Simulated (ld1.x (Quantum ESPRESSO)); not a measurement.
# A PAW potential for Ge, from input to tests, part 2 of 2

Task: generate the file, and judge it by its errors in other configurations, its logarithmic derivatives, its ghosts and its cutoff.

ld1.x (Quantum ESPRESSO) 7.5; LDA (PZ), scalar-relativistic. Step numbers count through all parts.

## Step 3: Testing the new file in other configurations

Input file Ge.test.in:

```
 &input
   title='Ge', zed=32., rel=1, dft='PZ', iswitch=2,
   config='[Ar] 3d10 4s1.75 4p2.25'
 /
 &test
   file_pseudo='Ge.UPF', nconf=10,
   configts(1)='3d10 4s1.75 4p2.25',
   configts(2)='3d10 4s2 4p2',
   configts(3)='3d10 4s2 4p1',
   configts(4)='3d10 4s2 4p0',
   configts(5)='3d10 4s2 4p2.3',
   configts(6)='3d10 4s0 4p0',
   configts(7)='3d10 4s2 4p1.5',
   configts(8)='3d10 4s0 4p4',
   configts(9)='3d10 4s1.75 4p2.25', lsdts(9)=1,
   configts(10)='3d10 4s2 4p2', lsdts(10)=1
 /
```

Launch:

```sh
ld1.x < Ge.test.in > Ge.test.out
```

Ge.test.out, the pseudopotential blocks:

```text
     ---------------------- Testing the pseudopotential ----------------------

     Ge
     scalar relativistic calculation

     atomic number is 32.00   valence charge is 14.00
     dft =SLA  PZ   NOGX NOGC   lsd =0 sic =0 latt =0  beta=0.20 tr2=1.0E-14
     mesh =1207 r(mesh) = 100.41023 xmin = -7.00 dx = 0.01250

     n l     nl             e AE (Ry)        e PS (Ry)    De AE-PS (Ry)
     3 2     3D   1(10.00)       -2.20477       -2.20483        0.00006
     1 0     4S   1( 1.75)       -0.89681       -0.89682        0.00001
     2 1     4P   1( 2.25)       -0.31084       -0.31084       -0.00000

     eps = 6.0E-16  iter =  6

     Etot =   -4191.646680 Ry,   -2095.823340 Ha,  -57030.258405 eV
     Etotps =  -309.234417 Ry,    -154.617209 Ha,   -4207.348584 eV

     Ekin =     314.743630 Ry,     157.371815 Ha,    4282.305239 eV
     Encl =    -641.368041 Ry,    -320.684020 Ha,   -8726.256739 eV
     Ehrt =     170.384235 Ry,      85.192117 Ha,    2318.195611 eV
     Ecxc =    -152.994241 Ry,     -76.497121 Ha,   -2081.592696 eV
     (Ecc =     -63.062087 Ry,     -31.531043 Ha,    -858.003400 eV)

     ---------------------- End of pseudopotential test ----------------------

     ---------------------- Testing the pseudopotential ----------------------

     Ge
     [...]
     n l     nl             e AE (Ry)        e PS (Ry)    De AE-PS (Ry)
     3 2     3D   1(10.00)       -2.17214       -2.17190       -0.00024
     1 0     4S   1( 2.00)       -0.87825       -0.87829        0.00003
     2 1     4P   1( 2.00)       -0.29784       -0.29784       -0.00000

     eps = 3.2E-15  iter =  9

     Etot =   -4191.792465 Ry,   -2095.896232 Ha,  -57032.241908 eV
     Etotps =  -309.380257 Ry,    -154.690129 Ha,   -4209.332840 eV
     dEtot_ae =      -0.145785 Ry
     dEtot_ps =      -0.145840 Ry,   Delta E=       0.000055 Ry

     [...]
     ---------------------- End of pseudopotential test ----------------------

     ---------------------- Testing the pseudopotential ----------------------

     Ge
     [...]
     n l     nl             e AE (Ry)        e PS (Ry)    De AE-PS (Ry)
     3 2     3D   1(10.00)       -2.83786       -2.83783       -0.00004
     1 0     4S   1( 2.00)       -1.48072       -1.48075        0.00004
     2 1     4P   1( 1.00)       -0.84337       -0.84337        0.00000

     eps = 2.2E-16  iter =  8

     Etot =   -4191.231204 Ry,   -2095.615602 Ha,  -57024.605573 eV
     Etotps =  -308.818906 Ry,    -154.409453 Ha,   -4201.695261 eV
     dEtot_ae =       0.415475 Ry
     dEtot_ps =       0.415512 Ry,   Delta E=      -0.000036 Ry

     [...]
     ---------------------- End of pseudopotential test ----------------------

     ---------------------- Testing the pseudopotential ----------------------

     Ge
     [...]
     n l     nl             e AE (Ry)        e PS (Ry)    De AE-PS (Ry)
     3 2     3D   1(10.00)       -3.64131       -3.64223        0.00092
     1 0     4S   1( 2.00)       -2.17815       -2.17819        0.00004
     2 1     4P   1( 0.00)       -1.47900       -1.47902        0.00003

     eps = 7.2E-15  iter =  9

     Etot =   -4190.076128 Ry,   -2095.038064 Ha,  -57008.889960 eV
     Etotps =  -307.663598 Ry,    -153.831799 Ha,   -4185.976500 eV
     dEtot_ae =       1.570552 Ry
     dEtot_ps =       1.570819 Ry,   Delta E=      -0.000268 Ry

     [...]
     ---------------------- End of pseudopotential test ----------------------

     ---------------------- Testing the pseudopotential ----------------------

     Ge
     [...]
     n l     nl             e AE (Ry)        e PS (Ry)    De AE-PS (Ry)
     3 2     3D   1(10.00)       -2.00804       -2.00782       -0.00022
     1 0     4S   1( 2.00)       -0.72450       -0.72453        0.00003
     2 1     4P   1( 2.30)       -0.15929       -0.15929       -0.00000

     eps = 4.5E-15  iter =  9

     Etot =   -4191.860664 Ry,   -2095.930332 Ha,  -57033.169808 eV
     Etotps =  -309.448466 Ry,    -154.724233 Ha,   -4210.260865 eV
     dEtot_ae =      -0.213984 Ry
     dEtot_ps =      -0.214049 Ry,   Delta E=       0.000064 Ry

     [...]
     ---------------------- End of pseudopotential test ----------------------

     ---------------------- Testing the pseudopotential ----------------------

     Ge
     [...]
     n l     nl             e AE (Ry)        e PS (Ry)    De AE-PS (Ry)
     3 2     3D   1(10.00)       -5.76090       -5.77243        0.01153  !
     1 0     4S   1( 0.00)       -3.84657       -3.84631       -0.00026
     2 1     4P   1( 0.00)       -3.00085       -3.00112        0.00027

     eps = 2.0E-15  iter = 12

     Etot =   -4184.058612 Ry,   -2092.029306 Ha,  -56927.017481 eV
     Etotps =  -301.644963 Ry,    -150.822482 Ha,   -4104.088804 eV
     dEtot_ae =       7.588068 Ry
     dEtot_ps =       7.589454 Ry,   Delta E=      -0.001386 Ry

     [...]
     ---------------------- End of pseudopotential test ----------------------

     ---------------------- Testing the pseudopotential ----------------------

     Ge
     [...]
     n l     nl             e AE (Ry)        e PS (Ry)    De AE-PS (Ry)
     3 2     3D   1(10.00)       -2.48490       -2.48470       -0.00020
     1 0     4S   1( 2.00)       -1.16480       -1.16483        0.00004
     2 1     4P   1( 1.50)       -0.55673       -0.55673       -0.00000

     eps = 9.2E-15  iter = 10

     Etot =   -4191.580151 Ry,   -2095.790075 Ha,  -57029.353234 eV
     Etotps =  -309.167917 Ry,    -154.583959 Ha,   -4206.443808 eV
     dEtot_ae =       0.066529 Ry
     dEtot_ps =       0.066500 Ry,   Delta E=       0.000029 Ry

     [...]
     ---------------------- End of pseudopotential test ----------------------

     ---------------------- Testing the pseudopotential ----------------------

     Ge
     [...]
     n l     nl             e AE (Ry)        e PS (Ry)    De AE-PS (Ry)
     3 2     3D   1(10.00)       -2.41564       -2.41801        0.00238
     1 0     4S   1( 0.00)       -1.01284       -1.01262       -0.00022
     2 1     4P   1( 4.00)       -0.39230       -0.39228       -0.00002

     eps = 9.9E-16  iter = 13

     Etot =   -4190.590064 Ry,   -2095.295032 Ha,  -57015.882418 eV
     Etotps =  -308.177622 Ry,    -154.088811 Ha,   -4192.970148 eV
     dEtot_ae =       1.056616 Ry
     dEtot_ps =       1.056796 Ry,   Delta E=      -0.000180 Ry

     [...]
     ---------------------- End of pseudopotential test ----------------------

     ---------------------- Testing the pseudopotential ----------------------

     Ge
     [...]
     n l     nl             e AE (Ry)        e PS (Ry)    De AE-PS (Ry)
     3 2     3D   1( 5.00)       -2.19338       -2.19353        0.00014
     1 0     4S   1( 1.00)       -0.93315       -0.93318        0.00003
     2 1     4P   1( 2.25)       -0.34592       -0.34592        0.00000
     3 2     3D   2( 5.00)       -2.17610       -2.17601       -0.00009
     1 0     4S   2( 0.75)       -0.81639       -0.81637       -0.00001
     2 1     4P   2( 0.00)       -0.23546       -0.23546        0.00000

     eps = 5.5E-15  iter = 11

     Etot =   -4191.713332 Ry,   -2095.856666 Ha,  -57031.165254 eV
     Etotps =  -309.301086 Ry,    -154.650543 Ha,   -4208.255655 eV
     dEtot_ae =      -0.066652 Ry
     dEtot_ps =      -0.066668 Ry,   Delta E=       0.000016 Ry

     [...]
     ---------------------- End of pseudopotential test ----------------------

     ---------------------- Testing the pseudopotential ----------------------

     Ge
     [...]
     n l     nl             e AE (Ry)        e PS (Ry)    De AE-PS (Ry)
     3 2     3D   1( 5.00)       -2.16486       -2.16467       -0.00019
     1 0     4S   1( 1.00)       -0.90758       -0.90763        0.00005
     2 1     4P   1( 2.00)       -0.32717       -0.32717       -0.00000
     3 2     3D   2( 5.00)       -2.15291       -2.15257       -0.00034
     1 0     4S   2( 1.00)       -0.82053       -0.82056        0.00002
     2 1     4P   2( 0.00)       -0.24174       -0.24174        0.00000

     eps = 6.3E-15  iter = 13

     Etot =   -4191.833859 Ry,   -2095.916930 Ha,  -57032.805115 eV
     Etotps =  -309.421658 Ry,    -154.710829 Ha,   -4209.896124 eV
     dEtot_ae =      -0.187180 Ry
     dEtot_ps =      -0.187241 Ry,   Delta E=       0.000061 Ry

     [...]
     ---------------------- End of pseudopotential test ----------------------
```

The tests as a table, with energies relative to 3d10 4s1.75 4p2.25. Spin-polarised rows fill open shells by Hund's rule and count from the unpolarised reference.

```csv
valence configuration,charge,ΔE all-electron (eV),error AE − PS (meV)
3d10 4s2 4p2,0,-1.984,+0.7
3d10 4s2 4p1,+1,5.653,-0.5
3d10 4s2 4p0,+2,21.368,-3.6
3d10 4s2 4p2.3,-0.3,-2.911,+0.9
3d10 4s0 4p0,+4,103.241,-19
3d10 4s2 4p1.5,+0.5,0.905,+0.4
3d10 4s0 4p4,0,14.376,-2.4
3d10 4s1.75 4p2.25 (spin-polarised),0,-0.907,+0.2
3d10 4s2 4p2 (spin-polarised),0,-2.547,+0.8
```

## Step 4: Does it scatter like the atom?

Taken from the files of the generation run. The phase is arctan(r·u′/u) with u = r·R, unwrapped, with energies in Ry. A pole is an energy at which the radial function vanishes at the test radius. The pseudo phase is shifted by a multiple of π to meet the all-electron one at the reference energy. Levels narrower than the energy grid can be missing from the poles. The last column is the largest difference on the grid between −1 and +1 Ry.

| channel | radius (bohr) | reference (Ry) | poles AE | poles PS | window around the reference with phases within 0.05 rad (Ry) | largest difference near zero (rad) |
| --- | --- | --- | --- | --- | --- | --- |
| s | 1.70 | -0.90 | 4.86 | 4.66 | the whole range | 0.000 |
| p | 1.70 | -0.31 | none | none | the whole range | 0.000 |
| d | 1.70 | -2.20 | -1.92 | -1.92 | the whole range | 0.000 |

Phases (rad) along the scan:

```csv
E (Ry),p AE,p PS,s AE,s PS
-4.00,1.247,1.246,1.160,1.159
-3.52,1.222,1.221,1.113,1.112
-3.04,1.190,1.190,1.049,1.049
-2.56,1.151,1.151,0.960,0.960
-2.08,1.101,1.101,0.828,0.828
-1.60,1.034,1.034,0.622,0.622
-1.12,0.940,0.940,0.294,0.294
-0.64,0.803,0.803,-0.162,-0.162
-0.16,0.590,0.590,-0.608,-0.608
0.32,0.261,0.261,-0.920,-0.920
0.80,-0.180,-0.180,-1.117,-1.117
1.28,-0.603,-0.604,-1.244,-1.244
1.76,-0.904,-0.904,-1.331,-1.331
2.24,-1.097,-1.097,-1.394,-1.395
2.72,-1.223,-1.224,-1.442,-1.444
3.20,-1.311,-1.312,-1.480,-1.483
3.68,-1.375,-1.376,-1.511,-1.515
4.16,-1.424,-1.425,-1.538,-1.544
4.64,-1.462,-1.464,-1.561,-1.569
```

## Step 5: Cutoff and ghost test in a Bessel basis

A separate test, outside the generator: the pseudo-atom's Hamiltonian at the reference potential is diagonalised in spherical Bessel functions j_l(qr) that vanish at 20 bohr, with q² up to the cutoff.

All-electron valence levels (Ry): 4s -0.8968, 4p -0.3108, 3d -2.2048. The lowest levels of each channel (Ry) by cutoff; the last column sums, over occupied levels, occupation times the distance from the level at 400 Ry. A positive value at high cutoff is not a bound level.

```
cutoff (Ry)      s #1     s #2     p #1     p #2     d #1    f #1  Σ f·Δε (mRy)
          8   -1.0096  -0.0626  -0.3154   0.0259   0.0534  0.1101       22789.0
         15   -7.0708  -0.8933  -0.3157   0.0258   0.0514  0.1101       22578.9
         25  -16.4561  -0.8964  -4.0047  -0.3107   0.0473  0.1101       22522.0
         40  -25.0509  -0.8968  -6.7610  -0.3108   0.0183  0.1101       22230.4
         55  -29.9982  -0.8968  -7.6799  -0.3109  -0.1422  0.1101       20625.5
         90  -33.9226  -0.8968  -8.4841  -0.3109  -1.1195  0.1101       10852.3
        120  -34.9560  -0.8968  -8.7126  -0.3109  -1.7946  0.1101        4101.1
        180  -35.5028  -0.8968  -8.8284  -0.3109  -2.1807  0.1101         240.4
        260  -35.5721  -0.8968  -8.8474  -0.3109  -2.2027  0.1101          20.2
        400  -35.5765  -0.8968  -8.8488  -0.3109  -2.2048  0.1101           0.0
```

The sum stays within 10 mRy only somewhere over 300 Ry and within 1 mRy only somewhere over 300 Ry. The sum leaves out empty levels, which can need more. Ghost test: ghost states, bound below the all-electron valence or empty levels of the same l: s at -484.0 eV, p at -120.4 eV.

## Step 6: What came out

What follows sums up all 2 parts.

```
                                                quantity                             value
               cutoffs for 10 and 1 mRy, occupied levels       over 300 Ry and over 300 Ry
                                            bound ghosts  s at -484.04 eV, p at -120.39 eV
         largest test error (AE − PS), unpolarised tests         -19 meV, for 3d10 4s0 4p0
largest phase difference near zero energy, channels read                         0.000 rad
         lowest eigenvalue of the overlap (Bessel basis)                         0.422 (s)
```

It has a bound ghost (s, p), a state that the atom doesn't have, and that rules the file out. Close by lies the frozen 3p level (-115.8 eV). By total energies transferability is good: the largest error is 19 meV on 103.2 eV, for 3d10 4s0 4p0. Atomic tests can pass in spite of a ghost, since they solve only for the levels asked. By its cutoff, over 300 Ry for the looser tolerance, it is very hard. The slowest occupied level is 3d: taken alone it needs over 300 Ry to come within 1 mRy, against 25 Ry for 4p. Near zero energy the phases of the channels with partial waves agree within 0.001 rad. These are tests on the free atom; a crystal test is still owed.

Timing: the calculation behind this took 3.4 s on one thread (processor not recorded).
